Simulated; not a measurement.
Write a Python script for the DFT code, driven from Python that makes energies of removing a hydrogen of CHFOSe, SMILES OC(F)=[Se]. Use (for the species named): r2scan0, def2-TZVP basis, multiplicity 1.

```xyz
5

O     0.2642    0.9854    0.1149
C     0.2197   -0.3605    0.1184
F     1.2360   -1.0211    0.6528
Se   -1.1066   -1.1975   -0.6041
H    -0.5634    1.5200   -0.3235
```

`bde.py`:
```python
"""X-H bond energies of CHFOSe without relaxation."""

import dft as az

BASIS_SET = "def2-TZVP"
FUNCTIONAL = "R2SCAN0"


def total_energy(molecule, charge=0, unpaired=0):
    calc = molecule.calculation().basis(gaussian=BASIS_SET).functional(FUNCTIONAL)
    if charge:
        calc = calc.charge(charge)
    if unpaired:
        calc = calc.spin("collinear", total=unpaired)
    report = calc.run(threads=1, backend="cpu").report
    if report["published_state_doubts"]:
        print("  doubts:", report["published_state_doubts"])
    return report["free_energy_ev"]

GEOMETRY = """
O     0.26420    0.98540    0.11490
C     0.21970   -0.36050    0.11840
F     1.23600   -1.02110    0.65280
Se   -1.10660   -1.19750   -0.60410
H    -0.56340    1.52000   -0.32350
"""

def without(molecule, index):
    rest = az.Crystal.molecule()
    for i, site in enumerate(molecule.cartesian_sites):
        if i != index:
            rest = rest.atom(site.symbol, site.position_ang)
    return rest

geometry = az.Crystal.molecule()
for line in GEOMETRY.strip().splitlines():
    symbol, *xyz = line.split()
    geometry = geometry.atom(symbol, [float(v) for v in xyz])

whole = total_energy(geometry, 0)
hydrogen = total_energy(az.Crystal.molecule().atom("H", (0, 0, 0)), 0, 1)
print(f"E(molecule) = {whole:.5f} eV, E(H) = {hydrogen:.5f} eV")
for index in [4]:
    radical = total_energy(without(geometry, index), 0, 1)
    print(f"H{index}: homolysis {96.485332 * (radical + hydrogen - whole):.1f} kJ/mol")
```

`python bde.py` gives:
```text
E(molecule) = -71164.04026 eV, E(H) = -13.60215 eV
H4: homolysis 331.8 kJ/mol
```

Total energies depend on the basis set; only differences at equal settings carry meaning. The geometry is a force-field or estimated start, not a minimum of this method, and the basis set is short of its limit. All parts are taken at fixed geometry, without zero-point energy. The spin-orbit lowering of heavy atoms is left out. The whole script took 48 s on 1 thread of Arm Neoverse V1 (shared host), peak memory 0.64 GiB.
